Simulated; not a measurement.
# NaHgH3: one candidate of a structure search, part 3 of 4

Where does this trial cell of NaHgH3 go when cell and atoms are let free?

DFT PBE, scalar-relativistic, plane waves, PAW. Earlier steps stand in the parts before.

### 4 Coarse relaxation, continued

The end of the coarse run is made exact in the group found at a tolerance of 0.06 Å and reduced to its primitive cell.

input.yaml reads:

```yaml
crystal:
  lattice:
    - [5.2620652523, 0.0, 0.0]
    - [-2.6310326262, 4.5570821849, 0.0]
    - [0.0, 0.0, 5.7592032592]
  atoms:
    - { symbol: Na, position: [0.3333333333, 0.6666666667, 0.75] }
    - { symbol: Na, position: [0.6666666667, 0.3333333333, 0.25] }
    - { symbol: Hg, position: [0.0, 0.0, 0.0] }
    - { symbol: Hg, position: [0.0, 0.0, 0.5] }
    - { symbol: H, position: [0.8296878951, 0.6593757903, 0.75] }
    - { symbol: H, position: [0.3406242097, 0.1703121049, 0.75] }
    - { symbol: H, position: [0.8296878951, 0.1703121049, 0.75] }
    - { symbol: H, position: [0.1703121049, 0.3406242097, 0.25] }
    - { symbol: H, position: [0.6593757903, 0.8296878951, 0.25] }
    - { symbol: H, position: [0.1703121049, 0.8296878951, 0.25] }
basis:
  ecutwfc: 420
kpoints:
  mp_grid: { grid: [6, 6, 4] }
hamiltonian:
  xc: pbe
scf:
  occupations: { method: gaussian, width: 0.1 }
  lower_state_search: "off"
output:
  forces: true
  stress: true
  eigenvalues: true
relax:
  adjacent_minimum: "off"
  f_tol: 0.04
  max_steps: 70
  cell: { stress_tol: 0.4 }
```

The run is started by

```
dft run input.yaml --threads 1 --pin off --max-ram 2048MiB --backend cpu --events-out ev --progress --plain --runs-dir out
```

The log of the run:

```text
Warning: RAYON_NUM_THREADS=1 ignored (pool sized by the plan → 1); use --threads N
Engine: dft, aarch64-unknown-linux-gnu
Pseudopotentials: kind: paw
Pseudopotential: Na, paw, valence charge 9, recommended cutoff 420 eV (normal), Na.paw
Pseudopotential: Hg, paw, valence charge 20, recommended cutoff 420 eV (normal), Hg.paw
Pseudopotential: H, paw, valence charge 1, recommended cutoff 420 eV (normal), H.paw
Functional definition: PBE
  parameter kappa = 0.804
  parameter beta = 0.06672455060314922
  exchange = pbe_x(kappa = kappa, mu = beta*pi^2/3)
  correlation = pbe_c(beta = beta)
Crystal: 10 atoms, lattice volume = 138.104 Å³
Basis set: ecut = 420 eV, 2677 PW (Γ), exchange–correlation on 72×72×80 points (8 copies of the dense FFT grid, shifted against one another)
Bands: 42, of which v1, the nominal top of the filled ones, is band 32 counted from 1 (31 counted from 0)
Symmetry: 24 space group operations
Space group: P63/mmc (ITA 194), of the structure as read, at distance tolerance 5.2e-5 Å
k-points: 21 of 144
Non-local potential: Na, projectors of the file, l = 0: 3, l = 1: 2, l = 2: 1
Non-local potential: Hg, projectors of the file, l = 0: 3, l = 1: 2, l = 2: 2, l = 3: 1
Non-local potential: H, projectors of the file, l = 0: 2, l = 1: 1
PAW form: soft (Blöchl's): semilocal exchange-correlation on the pseudo side does not see the compensation charge
PAW one-centre angular grid: Na, 110 points (default); XC on 64 Gauss nodes
PAW one-centre angular grid: Hg, 590 points (default); XC on 64 Gauss nodes
PAW one-centre angular grid: H, 110 points (default); XC on 64 Gauss nodes
Initial density: superposition of atomic densities (neutral atoms: chi_scale 0, normalization atom), corrected by the library's trained network
Initial wavefunctions: pseudopotential atomic-orbital guess
Functional: x = pbe(κ = 0.804, μ = 0.2195149727645171), c = pbe(β = 0.06672455060314922)
SCF iter   1: F=—  HF=-30690.817736 eV  |F-HF|=—  |Δ(HF+E_count)|=         —  Δρ=3.23e-3  dr2=1.54e-2  ethr=1.77e-3  ⟨swp⟩=6.1  Hψ=3432  notcnv=0  defer=18
preconditioner: auto → LDOS  [metal: Δε(μ)=0.054 eV  Ē_g=10.683 eV  σ=0.100 eV  W_gap=0.28  n_scr=28 (ndim 8)  ℏωp=17.9 eV  f_vac=0.074  D(μ)=2.79/eV (n_scr^D=20)  β→1.0]
SCF iter   2: F=—  HF=-30690.815945 eV  |F-HF|=—  |Δ(HF+E_count)|=   1.79e-3  Δρ=8.82e-4  dr2=7.57e-4  ethr=2.40e-5  ⟨swp⟩=2.0  Hψ=1385  notcnv=0  defer=24
SCF iter   3: F=—  HF=-30690.816214 eV  |F-HF|=—  |Δ(HF+E_count)|=   2.69e-4  Δρ=2.93e-4  dr2=9.70e-5  ethr=1.18e-6  ⟨swp⟩=2.0  Hψ=1411  notcnv=0  defer=24
SCF iter   4: F=—  HF=-30690.816247 eV  |F-HF|=—  |Δ(HF+E_count)|=   3.33e-5  Δρ=1.52e-4  dr2=2.22e-5  ethr=1.52e-7  ⟨swp⟩=2.0  Hψ=1337  notcnv=0  defer=24
SCF iter   5: F=—  HF=-30690.816241 eV  |F-HF|=—  |Δ(HF+E_count)|=   6.45e-6  Δρ=3.28e-5  dr2=1.12e-6  ethr=3.47e-8  ⟨swp⟩=2.0  Hψ=1313  notcnv=0  defer=24
SCF iter   6: F=—  HF=-30690.816241 eV  |F-HF|=—  |Δ(HF+E_count)|=   8.18e-8  Δρ=1.01e-5  dr2=1.12e-7  ethr=1.74e-9  ⟨swp⟩=2.2  Hψ=1187  notcnv=0  defer=24
SCF iter   7: F=-30690.816241 eV  HF=-30690.816241 eV  |F-HF|=1.01e-8  |Δ(HF+E_count)|=   2.82e-8  Δρ=3.08e-6  dr2=1.18e-8  ethr=1.56e-10  ⟨swp⟩=9.4  Hψ=3434  notcnv=0
SCF 1 converged in 7 iterations: F = -30690.816241 eV  dr2 = 1.18e-8
relax step   1: F+E_penalty+E_count = -30690.81624083 eV  Δ(F+E_penalty+E_count) = +0.000e0 eV  max|allowed force component| = 3.565e-3 eV/Å  Δτ_max = 0.0000 Å  P = -0.137 GPa  Ω = 138.104 Å³  (7 SCF iters, dr2 threshold 1.00e-7 eV, accepted)
Initial density: handed on by an earlier stage of this run
Initial wavefunctions: pseudopotential atomic-orbital guess (no wavefunctions were taken with the density)
iter 1 solved again at ethr=1.87e-7 eV; its pass at ethr=3.10e-3 eV (dr2=1.20e-4 eV) is discarded
SCF iter   1: F=—  HF=-30690.816232 eV  |F-HF|=—  |Δ(HF+E_count)|=         —  Δρ=3.26e-6  dr2=1.25e-8  ethr=1.87e-7  ⟨swp⟩=3.0  Hψ=5585  notcnv=0
eigensolver tolerance schedule: the retry pair's looser diagonalisation over-reported the residual by 9589.97 of it (diagonalisation noise at 1.37 of the residual, at the tolerance the schedule requests for it); recorded, not acted on — ethr = c·dr2/N_el stays at c = 1.0e-1
preconditioner: auto → LDOS  [metal: Δε(μ)=0.058 eV  Ē_g=10.723 eV  σ=0.100 eV  W_gap=0.30  n_scr=28 (ndim 8)  ℏωp=17.9 eV  f_vac=0.076  D(μ)=2.71/eV (n_scr^D=20)  β→1.0]
SCF iter   2: F=—  HF=-30690.816241 eV  |F-HF|=—  |Δ(HF+E_count)|=   9.33e-6  Δρ=2.09e-6  dr2=3.07e-9  ethr=1.00e-11  ⟨swp⟩=5.7  Hψ=4319  notcnv=0
SCF iter   3: F=-30690.816241 eV  HF=-30690.816241 eV  |F-HF|=2.91e-11  |Δ(HF+E_count)|=  4.29e-10  Δρ=6.23e-7  dr2=5.26e-10  ethr=4.80e-12  ⟨swp⟩=2.0  Hψ=3011  notcnv=0
SCF 2 converged in 3 iterations: F = -30690.816241 eV  dr2 = 5.26e-10
relax step   2: F+E_penalty+E_count = -30690.81624084 eV  Δ(F+E_penalty+E_count) = -6.781e-9 eV  max|allowed force component| = 3.571e-3 eV/Å  Δτ_max = 0.0000 Å  P = -0.137 GPa  Ω = 138.104 Å³  stress off target by 3.36e-1 GPa  SCF on the basis re-selected at this cell (its energy is not comparable with the rows above)  (3 SCF iters)
basis re-selected at this cell: Δ(F+E_penalty+E_count) = -6.781e-9 eV, ΔP = +0.000 GPa vs the last step (what re-selecting the basis moved, of the pressure what is left beyond the Pulay correction that the steps carried, after the strain that the cell walked since its last selection, with what the two solves' SCF thresholds leave and, on support functions, any second-order correction that the steps lacked; it is no measure of the basis error at this ecutwfc). This SCF's stress stands 3.36e-1 GPa from its target on what of the cell is left free (relax.cell.stress_tol is 4.00e-1 GPa) and its largest allowed force component is 3.57e-3 eV/Å (relax.f_tol is 4.00e-2 eV/Å): within both
SCF converged after 3 iterations
Free energy (F): -30690.816241 eV
Harris-Foulkes:  -30690.816241 eV  (|F-HF|=2.91e-11)
Internal energy: -30690.802713 eV  (E = F + TS)
E sigma→0 (E₀):  -30690.809477 eV
Entropy (-TS):   -0.013528 eV (-1.353 meV/atom)
Fermi energy:    5.978085 eV
--- Per-component energies (eV) ---
  E_band       = -1543.649371
  E_kinetic    = 1521.419662
  E_local      = -10114.692516  (includes V_loc(G=0)·N_el)
  E_nonlocal   = 381.297508
  E_hartree    = 4160.185382
  E_xc         = -569.984083
  E_vxc        = -691.123190  (∫ρ·V_xc dr)
  E_paw        = -20415.438775  (= ΣΔE_a)
  E_vpaw       = -960.916009  (= ΣTr[D̂ρ^β])
  E_aug_tail   = -0.004022  (compensation charges beyond the density's cutoff)
  E_ewald      = -5653.585870
  E_smearing   = -0.013528  (= −TS)
  E_closure    = -0.000000  (closes the sum)
  Σ components = -30690.816241   (vs F -30690.816241, Δ=0.00e0)
--- Forces (eV/Å), atoms counted from 1 ---
  atom   1  Na     0.00000000    -0.00000000     0.00000000
  atom   2  Na    -0.00000000     0.00000000     0.00000000
  atom   3  Hg    -0.00000000     0.00000000     0.00000000
  atom   4  Hg    -0.00000000    -0.00000000     0.00000000
  atom   5  H     -0.00000000     0.00357104     0.00000000
  atom   6  H     -0.00309261    -0.00178552     0.00000000
  atom   7  H      0.00309261    -0.00178552     0.00000000
  atom   8  H      0.00000000    -0.00357104     0.00000000
  atom   9  H      0.00309261     0.00178552     0.00000000
  atom  10  H     -0.00309261     0.00178552     0.00000000
  max |Σ_I F_I| component: 2.17e-18 eV/Å
--- Stress (GPa, compression-positive) ---
       -0.037437      -0.000000       0.000000
       -0.000000      -0.037437       0.000000
        0.000000       0.000000      -0.335726
  P = ⅓ Tr σ = -0.1369 GPa (-1.369 kbar)
--- Band table (eV; the first three rows and the last of 21) ---
  k-point 0: bands = ["-109.3412", "-109.3386", "-57.8713", "-57.7888", "-57.7772", "-57.7772", "-57.7703", "-57.7703", "-46.6734", "-46.6731", "-18.6043", "-18.5974", "-18.5814", "-18.5814", "-18.5781", "-18.5781", "-3.6770", "-2.5269", "-2.5269", "-1.6279", "-1.3935", "-1.3935", "-1.0961", "-1.0961", "-0.6932", "-0.6932", "-0.5360", "0.8742", "2.8465", "2.8465", "4.4309", "6.4889", "6.4889", "7.5600", "9.6826", "10.9969", "10.9969", "11.3193", "11.3193", "11.3770", "11.3770", "12.5581"]
  k-point 1: bands = ["-109.3408", "-109.3390", "-57.8593", "-57.8010", "-57.7762", "-57.7762", "-57.7713", "-57.7713", "-46.6734", "-46.6731", "-18.6033", "-18.5985", "-18.5810", "-18.5810", "-18.5786", "-18.5786", "-3.2593", "-2.3397", "-2.3397", "-1.4797", "-1.3440", "-1.3440", "-1.2235", "-1.2235", "-1.0061", "-1.0061", "-0.7804", "-0.2589", "3.4269", "3.4269", "5.7355", "5.9244", "5.9244", "7.6392", "9.7261", "10.2586", "10.2586", "10.8951", "10.8951", "11.2910", "11.4887", "13.0926"]
  k-point 2: bands = ["-109.3399", "-109.3399", "-57.8302", "-57.8302", "-57.7738", "-57.7738", "-57.7738", "-57.7738", "-46.6732", "-46.6732", "-18.6010", "-18.6010", "-18.5798", "-18.5798", "-18.5798", "-18.5798", "-2.0824", "-2.0824", "-1.8242", "-1.8242", "-1.8242", "-1.8242", "-1.2175", "-1.2175", "-1.2175", "-1.2175", "-1.0859", "-1.0859", "4.6684", "4.6684", "4.6684", "4.6684", "7.3948", "7.3948", "9.8430", "9.8430", "10.3272", "10.3272", "10.3272", "10.3272", "12.3174", "12.3174"]
  k-point 20: bands = ["-109.3399", "-109.3399", "-57.8302", "-57.8302", "-57.7738", "-57.7738", "-57.7738", "-57.7738", "-46.6732", "-46.6732", "-18.6013", "-18.6013", "-18.5806", "-18.5806", "-18.5800", "-18.5800", "-1.9498", "-1.9498", "-1.8972", "-1.8972", "-1.8417", "-1.8417", "-1.2105", "-1.2105", "-1.1967", "-1.1967", "-0.5437", "-0.5437", "2.8697", "2.8697", "3.9170", "3.9170", "9.0595", "9.0595", "9.1829", "9.1829", "11.2571", "11.2571", "12.5158", "12.5158", "13.1054", "13.1054"]
--- Relaxed structure (1 steps of the walk, 1 accepted, 1 SCFs on fresh bases) ---
  F+E_penalty+E_count = -30690.81624084 eV   max|allowed force component| = 3.571e-3 eV/Å   (the final SCF, on the basis selected at the relaxed cell)
  cell:  # Å, volume = 138.1038 Å³
    - [5.262065252321263, 2.8867519416794153e-11, 0.0]
    - [-2.6310326261856316, 4.557082184867152, 0.0]
    - [0.0, 0.0, 5.7592032592]
  atoms:
    - { symbol: Na, position: [0.33333333333333337, 0.6666666666666669, 0.75] }
    - { symbol: Na, position: [0.6666666666666667, 0.33333333333333337, 0.25] }
    - { symbol: Hg, position: [0.0, 0.0, 0.0] }
    - { symbol: Hg, position: [0.0, 0.0, 0.5] }
    - { symbol: H, position: [0.8296878951333334, 0.6593757902666666, 0.75] }
    - { symbol: H, position: [0.3406242097333334, 0.1703121048666667, 0.75] }
    - { symbol: H, position: [0.8296878951333333, 0.1703121048666667, 0.75] }
    - { symbol: H, position: [0.17031210486666667, 0.3406242097333334, 0.25] }
    - { symbol: H, position: [0.6593757902666667, 0.8296878951333334, 0.25] }
    - { symbol: H, position: [0.1703121048666668, 0.8296878951333333, 0.25] }
```

Wall time 15 s (1 thread of Arm Neoverse V1, shared host); peak memory 0.41 GiB.

Relaxation path:

| step | energy from step 1 (eV/cell) | largest force component (eV/Å) | pressure (GPa) | volume (Å³) |
| --- | --- | --- | --- | --- |
| 1 | 0.0000 | 0.0036 | -0.14 | 138.10 |
| 2 | 0.0000 | 0.0036 | -0.14 | 138.10 |

Step 1 is the start. Step 2 repeats the geometry before it on a plane-wave basis chosen anew for that cell, so its energy need not be comparable with the rows above.

|  | before | after | change |
| --- | --- | --- | --- |
| a (Å) | 5.262 | 5.262 | 0.0 % |
| b (Å) | 5.262 | 5.262 | 0.0 % |
| c (Å) | 5.759 | 5.759 | 0.0 % |
| volume (Å³/atom) | 13.81 | 13.81 | 0.0 % |
| shortest distance (Å) | 2.117 | 2.117 | 0.0 % |
| space group (0.01 Å) | P6_3/mmc | P6_3/mmc | same |

The run keeps the 24 symmetry operations of the start, so it could not have lowered the symmetry.

(Part 3 of 4 ends here.)
